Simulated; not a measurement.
# W4SeS7: levels at named points

Aim: the gap, band edges and levels at named points of W4SeS7.

Method: DFT PBE+D3(BJ), scalar-relativistic, plane waves, PAW.

That is the level of the relaxation; later steps name their own.

### Step 1. The starting structure

Symmetry: Pm, No. 6, monoclinic system. Conventional cell: a = 5.545 Å, b = 3.201 Å, c = 12.583 Å, α = 90.00°, β = 90.00°, γ = 90.00°. W (site symmetry m) is surrounded by 6 S at 2.43 Å. Around W (site symmetry m) lie 4 S at 2.43 Å and 2 Se at 2.43 Å. W (site symmetry m) is surrounded by 5 S at 2.43 Å and 1 Se at 2.43 Å. Around Se (site symmetry m) lie 3 W at 2.43 Å. S (site symmetry m) has 3 W at 2.43 Å as nearest neighbours. Only part of the 12 independent sites is listed.

As a file:

```cif
data_structure
_symmetry_space_group_name_H-M 'P 1'
_symmetry_Int_Tables_number 1
_cell_length_a 3.2012
_cell_length_b 6.4024
_cell_length_c 12.5833
_cell_angle_alpha 90.000
_cell_angle_beta 90.000
_cell_angle_gamma 120.000
_cell_volume 223.35
loop_
_atom_site_label
_atom_site_type_symbol
_atom_site_fract_x
_atom_site_fract_y
_atom_site_fract_z
_atom_site_occupancy
W1 W 0.33333 0.33333 0.25000 1
W2 W 0.33333 0.83333 0.25000 1
W3 W 0.66667 0.16667 0.75000 1
W4 W 0.66667 0.66667 0.75000 1
Se1 Se 0.33333 0.33333 0.62500 1
S1 S 0.33333 0.83333 0.62500 1
S2 S 0.66667 0.16667 0.12500 1
S3 S 0.66667 0.66667 0.12500 1
S4 S 0.33333 0.33333 0.87500 1
S5 S 0.33333 0.83333 0.87500 1
S6 S 0.66667 0.16667 0.37500 1
S7 S 0.66667 0.66667 0.37500 1
```

### Step 2. A first look at the start

File input.yaml:

```yaml
crystal:
  lattice:
    - [3.20120275, 0.0, 0.0]
    - [-3.20120275, 5.54464582, 0.0]
    - [0.0, 0.0, 12.58334416]
  atoms:
    - { symbol: W, position: [0.33333333, 0.33333333, 0.25] }
    - { symbol: W, position: [0.33333333, 0.83333333, 0.25] }
    - { symbol: W, position: [0.66666667, 0.16666667, 0.75] }
    - { symbol: W, position: [0.66666667, 0.66666667, 0.75] }
    - { symbol: Se, position: [0.33333333, 0.33333333, 0.625] }
    - { symbol: S, position: [0.33333333, 0.83333333, 0.625] }
    - { symbol: S, position: [0.66666667, 0.16666667, 0.125] }
    - { symbol: S, position: [0.66666667, 0.66666667, 0.125] }
    - { symbol: S, position: [0.33333333, 0.33333333, 0.875] }
    - { symbol: S, position: [0.33333333, 0.83333333, 0.875] }
    - { symbol: S, position: [0.66666667, 0.16666667, 0.375] }
    - { symbol: S, position: [0.66666667, 0.66666667, 0.375] }
basis:
  ecutwfc: 420
kpoints:
  mp_grid: { grid: [6, 6, 2] }
hamiltonian:
  xc: pbe
  dispersion: d3bj
scf:
  occupations: { method: gaussian, width: 0.1 }
output:
  forces: true
  stress: true
  eigenvalues: true
```

On the command line:

```console
dft run input.yaml --threads 4 --pin off --max-ram 10240MiB --backend cpu --events-out ev --progress --plain --runs-dir out
```

The log of the run:

```text
Warning: RAYON_NUM_THREADS=4 ignored (pool sized by the plan → 4); use --threads N
Engine: dft, aarch64-unknown-linux-gnu
Pseudopotentials: kind: paw
Pseudopotential: W, paw, valence charge 14, recommended cutoff 420 eV (normal), W.paw
Pseudopotential: Se, paw, valence charge 16, recommended cutoff 420 eV (normal), Se.paw
Pseudopotential: S, paw, valence charge 6, recommended cutoff 420 eV (normal), S.paw
Functional definition: PBE
  parameter kappa = 0.804
  parameter beta = 0.06672455060314922
  exchange = pbe_x(kappa = kappa, mu = beta*pi^2/3)
  correlation = pbe_c(beta = beta)
Crystal: 12 atoms, lattice volume = 223.349 Å³
Basis set: ecut = 420 eV, 4407 PW (Γ), exchange–correlation on 48×90×180 points (8 copies of the dense FFT grid, shifted against one another)
Bands: 69, of which v1, the nominal top of the filled ones, is band 57 counted from 1 (56 counted from 0)
Symmetry: 2 space group operations
Space group: Pm (ITA 6), of the structure as read, at distance tolerance 6.1e-5 Å
k-points: 32 of 72 (time reversal used)
Non-local potential: W, projectors of the file, l = 0: 3, l = 1: 2, l = 2: 2, l = 3: 1
Non-local potential: Se, projectors of the file, l = 0: 2, l = 1: 2, l = 2: 3, l = 3: 1
Non-local potential: S, projectors of the file, l = 0: 2, l = 1: 2, l = 2: 2
PAW form: soft (Blöchl's): semilocal exchange-correlation on the pseudo side does not see the compensation charge
PAW one-centre angular grid: W, 590 points (default); XC on 64 Gauss nodes
PAW one-centre angular grid: Se, 590 points (default); XC on 64 Gauss nodes
PAW one-centre angular grid: S, 110 points (default); XC on 64 Gauss nodes
Initial density: superposition of atomic densities (neutral atoms: chi_scale 0, normalization atom), corrected by the library's trained network
Initial wavefunctions: pseudopotential atomic-orbital guess
Functional: x = pbe(κ = 0.804, μ = 0.2195149727645171), c = pbe(β = 0.06672455060314922)
SCF iter   1: F=—  HF=-53336.959993 eV  |F-HF|=—  |Δ(HF+E_count)|=         —  Δρ=5.06e-3  dr2=5.61e-2  ethr=1.77e-3  ⟨swp⟩=5.7  Hψ=8849  notcnv=0
preconditioner: auto → Resta (q_TF=auto, 2.439 Å⁻¹)  ε∞=7.5  [insulator: Δε(μ)=1.018 eV  Ē_g=8.279 eV  σ=0.100 eV  W_gap=1.00  n_scr=54 (ndim 8)  ℏωp=21.1 eV  f_vac=0.029  D(μ)=0.00/eV (n_scr^D=0)  ε∞_Penn≈7.5]
SCF iter   2: F=—  HF=-53336.966954 eV  |F-HF|=—  |Δ(HF+E_count)|=   6.96e-3  Δρ=2.73e-3  dr2=5.19e-3  ethr=4.92e-5  ⟨swp⟩=2.2  Hψ=3291  notcnv=0  defer=7
SCF iter   3: F=—  HF=-53336.973819 eV  |F-HF|=—  |Δ(HF+E_count)|=   6.87e-3  Δρ=1.23e-3  dr2=1.32e-3  ethr=4.55e-6  ⟨swp⟩=2.0  Hψ=2913  notcnv=0  defer=7
automatic band count: iteration 3 solves 68 bands in place of 69: the levels show a gap, and the empty bands left out lie too high to hold charge; the band table lists the bands solved (type scf.n_extra_bands for more)
SCF iter   4: F=—  HF=-53336.975732 eV  |F-HF|=—  |Δ(HF+E_count)|=   1.91e-3  Δρ=2.89e-4  dr2=4.99e-4  ethr=1.16e-6  ⟨swp⟩=2.0  Hψ=3184  notcnv=0  defer=7
SCF iter   5: F=—  HF=-53336.975682 eV  |F-HF|=—  |Δ(HF+E_count)|=   4.98e-5  Δρ=7.52e-5  dr2=2.12e-5  ethr=4.38e-7  ⟨swp⟩=2.0  Hψ=2744  notcnv=0  defer=7
SCF iter   6: F=—  HF=-53336.975695 eV  |F-HF|=—  |Δ(HF+E_count)|=   1.24e-5  Δρ=2.59e-5  dr2=4.34e-6  ethr=1.86e-8  ⟨swp⟩=2.0  Hψ=2961  notcnv=0  defer=7
SCF iter   7: F=—  HF=-53336.975695 eV  |F-HF|=—  |Δ(HF+E_count)|=   2.59e-7  Δρ=1.15e-5  dr2=1.27e-6  ethr=3.80e-9  ⟨swp⟩=2.0  Hψ=2899  notcnv=0  defer=7
SCF iter   8: F=—  HF=-53336.975694 eV  |F-HF|=—  |Δ(HF+E_count)|=   6.08e-8  Δρ=4.43e-6  dr2=1.26e-7  ethr=1.11e-9  ⟨swp⟩=2.0  Hψ=2922  notcnv=0  defer=8
SCF iter   9: F=-53336.975694 eV  HF=-53336.975694 eV  |F-HF|=2.53e-8  |Δ(HF+E_count)|=   2.26e-9  Δρ=2.43e-6  dr2=3.36e-8  ethr=8.77e-11  ⟨swp⟩=9.2  Hψ=8477  notcnv=0
SCF 1 converged in 9 iterations: F = -53336.975694 eV  dr2 = 3.36e-8
SCF converged after 9 iterations
Free energy (F): -53336.975694 eV
Harris-Foulkes:  -53336.975694 eV  (|F-HF|=2.53e-8)
Internal energy: -53336.975694 eV  (E = F + TS)
E sigma→0 (E₀):  -53336.975694 eV
Fermi energy:    11.913399 eV
--- Per-component energies (eV) ---
  E_band       = -1138.912984
  E_kinetic    = 2676.113750
  E_local      = -10389.289666  (includes V_loc(G=0)·N_el)
  E_nonlocal   = -394.516356
  E_hartree    = 4477.820255
  E_xc         = -1855.729908
  E_vxc        = -1670.909030  (∫ρ·V_xc dr)
  E_paw        = -40363.245671  (= ΣΔE_a)
  E_vpaw       = -315.951133  (= ΣTr[D̂ρ^β])
  E_aug_tail   = -0.000814  (compensation charges beyond the density's cutoff)
  E_ewald      = -7483.109382
  E_disp       = -5.017904  (pairwise vdW)
  E_smearing   = -0.000000  (= −TS)
  E_closure    = 0.000000  (closes the sum)
  Σ components = -53336.975694   (vs F -53336.975694, Δ=0.00e0)
--- Forces (eV/Å), atoms counted from 1 ---
  atom   1  W      0.00000000     0.00389019    -0.00012339
  atom   2  W      0.00000000    -0.00861878     0.00311409
  atom   3  W      0.00000000    -1.09157386     2.03324103
  atom   4  W      0.00000000     1.09663388     1.12176368
  atom   5  Se     0.00000000     0.00102162    -2.94639436
  atom   6  S      0.00000000    -0.00466374     0.12732242
  atom   7  S      0.00000000     0.00173631     0.19990825
  atom   8  S      0.00000000     0.00081395     0.19878459
  atom   9  S      0.00000000     0.08202574    -0.10946579
  atom  10  S      0.00000000    -0.08391835    -0.20225304
  atom  11  S      0.00000000    -0.00732850    -0.21736215
  atom  12  S      0.00000000     0.00998121    -0.20853913
  max |Σ_I F_I| component: 3.79e-6 eV/Å
--- Stress (GPa, compression-positive) ---
       -2.123139       0.000000       0.000000
        0.000000      -2.262563       0.001176
        0.000000       0.001176       0.281544
  P = ⅓ Tr σ = -1.3681 GPa (-13.681 kbar)
--- Band table (eV; the first three rows and the last of 32) ---
  k-point 0: bands = ["-63.2508", "-63.2355", "-63.0729", "-62.9984", "-36.6027", "-36.5993", "-36.5646", "-36.5614", "-36.5421", "-27.6862", "-27.5159", "-27.5124", "-27.4552", "-27.4488", "-27.3758", "-27.3752", "-27.3522", "-27.2727", "-27.2724", "-27.1899", "-27.1879", "-4.1217", "-3.9004", "-2.5538", "-2.2129", "-1.9466", "-1.8672", "-1.6398", "-1.5508", "3.9992", "4.1958", "4.4289", "4.9137", "5.5485", "5.7330", "6.0909", "6.6757", "7.3414", "7.4691", "7.7892", "7.8979", "7.8981", "8.0178", "8.0200", "8.5646", "8.7791", "9.0999", "9.1000", "9.2453", "9.2774", "9.4060", "9.6847", "9.7488", "9.8710", "9.9679", "10.3338", "11.4080", "13.5061", "13.5562", "13.5563", "13.6133", "13.6561", "13.6567", "13.7213", "13.7264", "13.8721", "14.0244", "14.1237"]
  k-point 1: bands = ["-63.2508", "-63.2355", "-63.0729", "-62.9984", "-36.6027", "-36.5993", "-36.5646", "-36.5614", "-36.5421", "-27.6862", "-27.5159", "-27.5124", "-27.4552", "-27.4488", "-27.3758", "-27.3752", "-27.3523", "-27.2727", "-27.2724", "-27.1899", "-27.1878", "-4.0832", "-3.9547", "-2.4044", "-2.3485", "-1.9308", "-1.8937", "-1.6209", "-1.5619", "4.2902", "4.3218", "4.3745", "4.4255", "5.5667", "5.6164", "6.4119", "6.4724", "7.3504", "7.4581", "7.8981", "7.8983", "8.0175", "8.0196", "8.5834", "8.5983", "8.6718", "8.7685", "9.1026", "9.1028", "9.2449", "9.2741", "9.4281", "9.6605", "9.8124", "9.9010", "11.0713", "11.1611", "13.5075", "13.5528", "13.5529", "13.6093", "13.6636", "13.6653", "13.7268", "13.7276", "13.9621", "13.9708", "14.1159"]
  k-point 2: bands = ["-63.2498", "-63.2365", "-63.0727", "-62.9986", "-36.6027", "-36.5993", "-36.5646", "-36.5614", "-36.5421", "-27.6659", "-27.5086", "-27.4956", "-27.4590", "-27.4439", "-27.3971", "-27.3802", "-27.3491", "-27.2756", "-27.2684", "-27.2112", "-27.1922", "-4.0102", "-3.7894", "-2.5112", "-2.2090", "-2.1129", "-2.0236", "-1.7209", "-1.5983", "4.1348", "4.4083", "4.6384", "5.0486", "5.6986", "5.9215", "6.0835", "6.6978", "7.4265", "7.5556", "7.5990", "7.6043", "7.7192", "8.0060", "8.1318", "8.5523", "8.7220", "8.9101", "8.9242", "9.0750", "9.2364", "9.3262", "9.5513", "9.5858", "9.8215", "10.0757", "10.3365", "11.1971", "13.3933", "13.4746", "13.4812", "13.5157", "13.5547", "13.5762", "13.6042", "13.7578", "13.7959", "13.8387", "14.0303"]
  k-point 31: bands = ["-63.2359", "-63.2351", "-63.0644", "-62.9913", "-36.6009", "-36.5976", "-36.5662", "-36.5615", "-36.5408", "-27.6286", "-27.6283", "-27.5088", "-27.5080", "-27.4676", "-27.4555", "-27.4549", "-27.4396", "-27.3621", "-27.3081", "-27.2939", "-27.2538", "-2.1310", "-1.9374", "-1.9279", "-1.8650", "-1.6090", "-1.5935", "-1.5675", "-1.5036", "5.0013", "5.0760", "5.0854", "5.1457", "5.5437", "5.5441", "5.5700", "5.6187", "6.4876", "6.5025", "6.5625", "6.5661", "7.2467", "7.2891", "7.3066", "7.3211", "7.5095", "7.5689", "7.5884", "7.6179", "8.7850", "8.8021", "8.8843", "9.0193", "10.1433", "10.1444", "10.2133", "10.2984", "13.0754", "13.0886", "13.1969", "13.2003", "13.8396", "13.8603", "13.8976", "13.9249", "14.2968", "14.3314", "14.3559"]
```

Wall time 8.2 s (4 threads of Arm Neoverse V2, shared host); peak memory 0.8 GiB.

From the probe: pressure -1.4 GPa, largest force 2.95 eV/Å, gap on this mesh 1.02 eV. Stress or forces are large, so a loose relaxation on a coarse mesh comes first.

(Part 1 of 4 ends here.)
